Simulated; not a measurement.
# Rb2GaIrC6N6: one candidate of a structure search, part 4 of 4

Aim: relax a trial structure of Rb2GaIrC6N6 and see where it ends.

DFT PBE, scalar-relativistic, plane waves, PAW.

### 5 A run with other settings

input.yaml

```yaml
crystal:
  lattice:
    - [0.0, 5.2850665229, 5.2850665229]
    - [5.2850665229, 0.0, 5.2850665229]
    - [5.2850665229, 5.2850665229, 0.0]
  atoms:
    - { symbol: Rb, position: [0.25, 0.25, 0.25] }
    - { symbol: Rb, position: [0.75, 0.75, 0.75] }
    - { symbol: Ga, position: [0.0, 0.0, 0.0] }
    - { symbol: Ir, position: [0.5, 0.5, 0.5] }
    - { symbol: C, position: [0.7998688245, 0.2001311755, 0.2001311755] }
    - { symbol: C, position: [0.2001311755, 0.7998688245, 0.2001311755] }
    - { symbol: C, position: [0.2001311755, 0.2001311755, 0.7998688245] }
    - { symbol: C, position: [0.2001311755, 0.7998688245, 0.7998688245] }
    - { symbol: C, position: [0.7998688245, 0.2001311755, 0.7998688245] }
    - { symbol: C, position: [0.7998688245, 0.7998688245, 0.2001311755] }
    - { symbol: "N", position: [0.6873734991, 0.3126265009, 0.3126265009] }
    - { symbol: "N", position: [0.3126265009, 0.6873734991, 0.3126265009] }
    - { symbol: "N", position: [0.3126265009, 0.3126265009, 0.6873734991] }
    - { symbol: "N", position: [0.3126265009, 0.6873734991, 0.6873734991] }
    - { symbol: "N", position: [0.6873734991, 0.3126265009, 0.6873734991] }
    - { symbol: "N", position: [0.6873734991, 0.6873734991, 0.3126265009] }
basis:
  ecutwfc: 420
kpoints:
  mp_grid: { grid: [6, 6, 6] }
hamiltonian:
  xc: pbe
scf:
  occupations: { method: gaussian, width: 0.1 }
  convergence: { dr2_threshold: 0.0001 }
  algorithm: direct_min
output:
  forces: true
  eigenvalues: true
  stress: true
```

The run is started by

```console
$ dft run input.yaml --threads 1 --pin off --max-ram 2560MiB --backend cpu --events-out ev --progress --plain --runs-dir out
```

What it wrote (excerpt; [...] marks lines left out):

```text
Warning: scf.convergence.dr2_threshold = 1e-4 eV is looser than this run's default, which is 1e-7 eV or tighter. The error in the forces grows as the threshold's square root, so leave the key out unless less accurate forces are enough
Warning: output.stress: scf.convergence.dr2_threshold = 1e-4 eV is looser than the 1.6e-9 eV advised for a printed stress (1e-10 eV for each atom of the cell: 16). What an SCF threshold leaves in a stress goes as its square root, and in the free energy as the threshold itself, and one [...]
Warning: RAYON_NUM_THREADS=1 ignored (pool sized by the plan → 1); use --threads N
[...]
Pseudopotentials: kind: paw
[...]
Fermi energy:    6.876105 eV
[...]
--- Forces (eV/Å), atoms counted from 1 ---
  atom   1  Rb    -0.00000000    -0.00000000    -0.00000000
  atom   2  Rb    -0.00000000    -0.00000000     0.00000000
  atom   3  Ga    -0.00000000    -0.00000000    -0.00000000
  atom   4  Ir     0.00000000    -0.00000000     0.00000000
  atom   5  C      0.00019910     0.00000000    -0.00000000
  atom   6  C     -0.00000000     0.00019910    -0.00000000
  atom   7  C      0.00000000     0.00000000     0.00019910
  atom   8  C     -0.00019910    -0.00000000    -0.00000000
[...]
--- Stress (GPa, compression-positive) ---
        0.006563      -0.000000      -0.000000
       -0.000000       0.006563       0.000000
        0.000000       0.000000       0.006563
  P = ⅓ Tr σ = 0.0066 GPa (0.066 kbar)
--- Band table (eV; the first three rows and the last of 16) ---
[...]
```

It took 2.5 min on 1 thread of Arm Neoverse N1, shared host; peak memory 1.1 GiB.

### 6 A look at that input

This run ends as converged, with warnings (force scf threshold loose, stress scf threshold loose). Its log warns: «scf.convergence.dr2_threshold = 1e-4 eV is looser than this run's default, which is 1e-7 eV or tighter. The error in the forces grows as the threshold's square root ...»

The threshold asked is loose, but the program put off the close and ended at dr2 = 8.5e-7, so little accuracy was lost here.

The way back: delete scf.convergence.dr2_threshold (the default then holds).

```
    run     ending  energy change  pressure (GPa)  gap (eV)  force (eV/Å)  cycles     time
 step 4  converged              0             0.0      0.00          0.00       -    3 min
altered  converged   0.0 meV/atom             0.0      0.00          0.00       5  2.5 min
```

Same state: the changed convergence setting and solver leaves the energy within 0.5 meV/atom.

### 7 What came out

The summary covers parts 1 to 4. Changes of volume or cell count from the first structure of part 1.

| quantity | value |
| --- | --- |
| symmetry at the end (tolerance 0.05 Å) | space group Fm-3m (No. 225) |
| conventional cell | a = 10.570 Å, b = 10.570 Å, c = 10.570 Å, α = 90.00°, β = 90.00°, γ = 90.00° |
| volume | 18.45 Å³/atom |
| energy over the elements (uncorrected; H, N, O, F and Cl as molecules) | +0.37 eV/atom |
| gap on the mesh | none (metal) |

The space group Fm-3m (No. 225) is kept, and the volume per atom grows by 13.0 % from the first guess. The formation energy is positive, so the separate elements lie lower. No finished test with a distortion of lower symmetry is shown, so the end may be a saddle point. Spin-orbit coupling is left out for Ir. Other magnetic orders were not searched.
